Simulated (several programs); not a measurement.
CSiClCl (chair-type functionalised monolayer) from semi-empirical methods to plane-wave DFT

A free-standing chair-type functionalised monolayer of CSiClCl, relaxed with r2SCAN in the unnamed code, was computed with several methods. The sheet's in-plane cell has a = 3.253 Å, b = 3.253 Å (γ = 120.0°), and its outermost atoms lie 4.40 Å apart along the normal. C is surrounded by 1 Cl at 1.83 Å and 3 Si at 1.95 Å; Si is surrounded by 3 C at 1.95 Å and 1 Cl at 2.03 Å; Cl is surrounded by 1 C at 1.83 Å; Cl is surrounded by 1 Si at 2.03 Å. These are computed values for a spin-unpolarised cell that may be hypothetical; none is a measurement.

```cif
data_structure
_symmetry_space_group_name_H-M 'P 1'
_symmetry_Int_Tables_number 1
_cell_length_a 3.2531
_cell_length_b 3.2531
_cell_length_c 32.4911
_cell_angle_alpha 90.000
_cell_angle_beta 90.000
_cell_angle_gamma 120.000
_cell_volume 297.77
loop_
_atom_site_label
_atom_site_type_symbol
_atom_site_fract_x
_atom_site_fract_y
_atom_site_fract_z
_atom_site_occupancy
C1 C 0.33333 0.66667 0.31537 1
Si1 Si 0.66667 0.33333 0.29876 1
Cl1 Cl 0.33333 0.66667 0.37177 1
Cl2 Cl 0.66667 0.33333 0.23623 1
```
Periodic in the plane only; c spans the vacuum.

Gaps and times are for a single point on this cell. Times are rough, from shared hosts (Arm Neoverse V1; Arm Neoverse V2), and each method has its own mesh and cell size. PM6 (MOPAC), PM7 (MOPAC), GFN1-xTB (tblite), GFN2-xTB (tblite) treat a cluster of cells at its zone centre, which samples few k points: where these miss a band edge, the gap comes out too large for that reason alone. Gaps from k meshes are read at a limited set of points (mesh, symmetry points, PBE's band edges), so each method's own least gap may be somewhat smaller. xTB and the PM methods were fitted mostly to molecules, and can miss a solid's gap by electronvolts. Minimal bases can be far off for gaps. Times of the plane-wave rungs are withheld (a dash), since they come from other jobs, hosts and meshes; the meshes of hybrids and Hartree-Fock don't converge their gaps to the digits shown. GLLB-SC's gap includes the derivative discontinuity. d marks a direct gap, i an indirect one (no mark: not told apart), a dash a value that wasn't computed or didn't pass its checks.

```json
{"method": "GFN1-xTB (tblite)", "kind": "tight binding", "gap (eV)": "4.03", "atoms computed": "cluster", "processor time": "–"}
{"method": "GFN2-xTB (tblite)", "kind": "tight binding", "gap (eV)": "3.63", "atoms computed": "cluster", "processor time": "–"}
{"method": "light PBE (260 eV, its own mesh)", "kind": "light plane-wave", "gap (eV)": "2.23 d", "atoms computed": "4", "processor time": "3.7 s"}
{"method": "PM7 (MOPAC)", "kind": "semi-empirical", "gap (eV)": "7.86", "atoms computed": "cluster", "processor time": "–"}
{"method": "PM6 (MOPAC)", "kind": "semi-empirical", "gap (eV)": "7.94", "atoms computed": "cluster", "processor time": "–"}
{"method": "PBE/single zeta (GPAW)", "kind": "small basis", "gap (eV)": "1.70 d", "atoms computed": "4", "processor time": "–"}
{"method": "LDA", "kind": "semilocal", "gap (eV)": "2.07 d", "atoms computed": "4", "processor time": "–"}
{"method": "PBE", "kind": "semilocal", "gap (eV)": "2.23 d", "atoms computed": "4", "processor time": "–"}
{"method": "r2SCAN", "kind": "semilocal", "gap (eV)": "2.66 d", "atoms computed": "4", "processor time": "–"}
{"method": "GLLB-SC (GPAW)", "kind": "model potential", "gap (eV)": "4.13", "atoms computed": "4", "processor time": "–"}
{"method": "HSE06", "kind": "hybrid", "gap (eV)": "3.50 d", "atoms computed": "4", "processor time": "–"}
{"method": "PBE0", "kind": "hybrid", "gap (eV)": "4.25 d", "atoms computed": "4", "processor time": "–"}
{"method": "Hartree-Fock", "kind": "exact exchange", "gap (eV)": "9.74 d", "atoms computed": "4", "processor time": "–"}
{"method": "LC-ωPBE", "kind": "hybrid", "gap (eV)": "8.75 i", "atoms computed": "4", "processor time": "–"}
```

Against HSE06 (3.50 eV) the nearest gap at the points sampled is that of GFN2-xTB (tblite) (+0.13 eV) and the farthest that of Hartree-Fock (+6.24 eV). HSE06 is only a yardstick of convenience, and nearness to it can be luck.
